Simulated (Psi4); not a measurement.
# PBE0/def2-TZVPPD (core potential) run of LiI (Lithium Iodide)

Aim: the vertical singlet–triplet gap of LiI (Lithium Iodide) at PBE0/def2-TZVPPD (core potential), from 2 runs. 

The calculation is run with Psi4 1.11.

6 further runs of the same task are left out: 5 that didn't finish, 1 set aside as unsound or not needed.

**1. The molecule**

The species is LiI (2 atoms), meant as a singlet with charge 0. SMILES: `[Li][I]`. The bond length is the measured one.

Bond lengths: Li1–I2 2.392 Å.

**2. A single-point energy at PBE0/def2-TZVPPD (core potential)**

The input, ili.xyz:

```xyz
2
ILi
Li     0.000000     0.000000     0.000000
I      0.000000     0.000000     2.391924
```

The input, job.py:

```python
import psi4

psi4.set_memory(1600000000)
psi4.set_num_threads(1)
psi4.core.set_output_file('output.dat', False)

with open('ili.xyz') as f:
    atoms = ''.join(f.readlines()[2:])
m = psi4.geometry('0 1\n' + atoms + 'symmetry c1')

options = {'basis': 'def2-TZVPPD', 'puream': True, 'e_convergence': 1e-09, 'd_convergence': 1e-08, 'scf_type': 'pk', 'dft_radial_points': 99, 'dft_spherical_points': 590}
psi4.set_options(options)

energy_value, wavefunction = psi4.energy('pbe0', return_wfn=True)
print('E =', round(energy_value, 9))
```

On the command line:

```
$ python job.py
```

output.dat:

```text
[...]
    !!!  WARNING: ECP capability is in beta. Please check occupations closely.  !!!
[...]
  Running in c1 symmetry.
[...]
  Nuclear repulsion =   16.592622006489336
[...]
  Multiplicity = 1
[...]
  Nalpha       = 14
  Nbeta        = 14
[...]
    Number of basis functions: 81
[...]
   @RKS iter   1:  -304.75093223259404   -1.93691e+00   1.31694e-02 DIIS/ADIIS
[...]
   @RKS iter  11:  -305.29538865309564   -2.50111e-12   3.98230e-09 DIIS
[...]
    Orbital Energies [Eh]
    ---------------------
    Doubly Occupied:
       1A     -6.830860     2A     -4.838928     3A     -4.837403
       4A     -4.837403     5A     -2.073997     6A     -1.866568
       7A     -1.865718     8A     -1.865718     9A     -1.864251
      10A     -1.864250    11A     -0.637462    12A     -0.260700
      13A     -0.233385    14A     -0.233385
[...]
  @RKS Final Energy:  -305.29538865309564
   => Energetics <=
    Nuclear Repulsion Energy =             16.5926220064893357
    One-Electron Energy =                -562.7115582280048329
    Two-Electron Energy =                 259.2109627942447219
    DFT Exchange-Correlation Energy =     -18.3874152258249168
    Empirical Dispersion Energy =           0.0000000000000000
    VV10 Nonlocal Energy =                  0.0000000000000000
    Total Energy =                       -305.2953886530956424
[...]
 Multipole Moments:
 ------------------------------------------------------------------------------------
     Multipole            Electronic (a.u.)      Nuclear  (a.u.)        Total (a.u.)
 ------------------------------------------------------------------------------------
 L = 1.  Multiply by 2.5417464519 to convert [e a0] to [Debye]
 Dipole X            :          0.0000000            0.0000000            0.0000000
 Dipole Y            :          0.0000000            0.0000000            0.0000000
 Dipole Z            :          4.0726161           -6.9297315           -2.8571154
 Magnitude           :                                                    2.8571154
[...]
```

Standard output:

```text
E = -305.295388653
```

It took 6.9 s on 1 thread of Intel Xeon Platinum 8488C (Sapphire Rapids), shared host; peak memory 0.51 GiB.

**3. The triplet: energy and gradient at UPBE0/def2-TZVPPD (core potential)**

The input, calc.inp:

```
memory 1600 MB

molecule m {
  0 3
  Li     0.00000000     0.00000000     0.00000000
  I      0.00000000     0.00000000     4.52008127
  units bohr
  symmetry c1
  no_reorient
  no_com
}

set {
  reference            uks
  puream               true
  e_convergence        1e-09
  d_convergence        1e-08
  scf_type             pk
  dft_radial_points    99
  dft_spherical_points 590
  maxiter              100
}

E, wfn = gradient("pbe0/def2-TZVPPD", return_wfn=True)
oeprop(wfn, "LOWDIN_CHARGES", "WIBERG_LOWDIN_INDICES", "QUADRUPOLE", title="PBE0")
```

On the command line:

```
$ psi4 -n 1 calc.inp calc.out
```

calc.out, cut to the lines that bear on the results:

```text
[...]
    !!!  WARNING: ECP capability is in beta. Please check occupations closely.  !!!
[...]
  Running in c1 symmetry.
[...]
  Nuclear repulsion =   16.592622017170058
[...]
  Multiplicity = 3
[...]
  Nalpha       = 15
  Nbeta        = 13
[...]
    Number of basis functions: 81
[...]
   @UKS iter   1:  -304.65906561584433   -1.80831e+00   1.16143e-02 ADIIS/DIIS
[...]
   @UKS iter  15:  -305.14535727591016   -3.97904e-12   4.01018e-09 DIIS
[...]
   @S^2 Observed:                2.003328174E+00
[...]
  @UKS Final Energy:  -305.14535727591016
   => Energetics <=
    Nuclear Repulsion Energy =             16.5926220171700578
    One-Electron Energy =                -559.1377906925999923
    Two-Electron Energy =                 255.7091674401698072
    DFT Exchange-Correlation Energy =     -18.3093560406500337
    Empirical Dispersion Energy =           0.0000000000000000
    VV10 Nonlocal Energy =                  0.0000000000000000
    Total Energy =                       -305.1453572759101576
[...]
  -Total Gradient:
     Atom            X                  Y                   Z
    ------   -----------------  -----------------  -----------------
       1       -0.000000000784     0.000000003003     0.029887953278
       2        0.000000000784    -0.000000003002    -0.029889483090
[...]
 Multipole Moments:
 ------------------------------------------------------------------------------------
     Multipole            Electronic (a.u.)      Nuclear  (a.u.)        Total (a.u.)
 ------------------------------------------------------------------------------------
 L = 1.  Multiply by 2.5417464519 to convert [e a0] to [Debye]
 Dipole X            :          0.0000014            0.0000000            0.0000014
 Dipole Y            :         -0.0000016            0.0000000           -0.0000016
 Dipole Z            :       -111.3086335          113.0020318            1.6933982
 Magnitude           :                                                    1.6933982
 L = 2.  Multiply by 1.3450342976 to convert [e a0^2] to [Debye ang]
 Quadrupole XX       :        -27.0494001            0.0000000          -27.0494001
 Quadrupole XY       :         -0.6458450            0.0000000           -0.6458450
[...]
```

Wall time 14 s (1 thread of Intel Xeon Platinum 8488C (Sapphire Rapids), shared host); peak memory 0.51 GiB.

**4. Summary of results**

At PBE0/def2-TZVPPD (core potential):

| quantity | value |
| --- | --- |
| singlet: total energy | -305.29539 Eh |
| singlet: dipole moment | 7.26 D |
| singlet: HOMO energy | -6.35 eV |
| singlet: LUMO energy | -1.53 eV |
| singlet: HOMO–LUMO gap | 4.82 eV |
| triplet: total energy | -305.14536 Eh |
| triplet: dipole moment | 4.30 D |
| triplet: HOMO energy (highest over α and β) | -3.05 eV |
| triplet: ⟨S²⟩ | 2.003 |
| triplet: largest force on an atom | 1.537 eV/Å |
| vertical energy of the triplet above the singlet | 4.083 eV |

What this shows: At this shape the triplet lies 4.08 eV (94 kcal/mol) above the singlet.
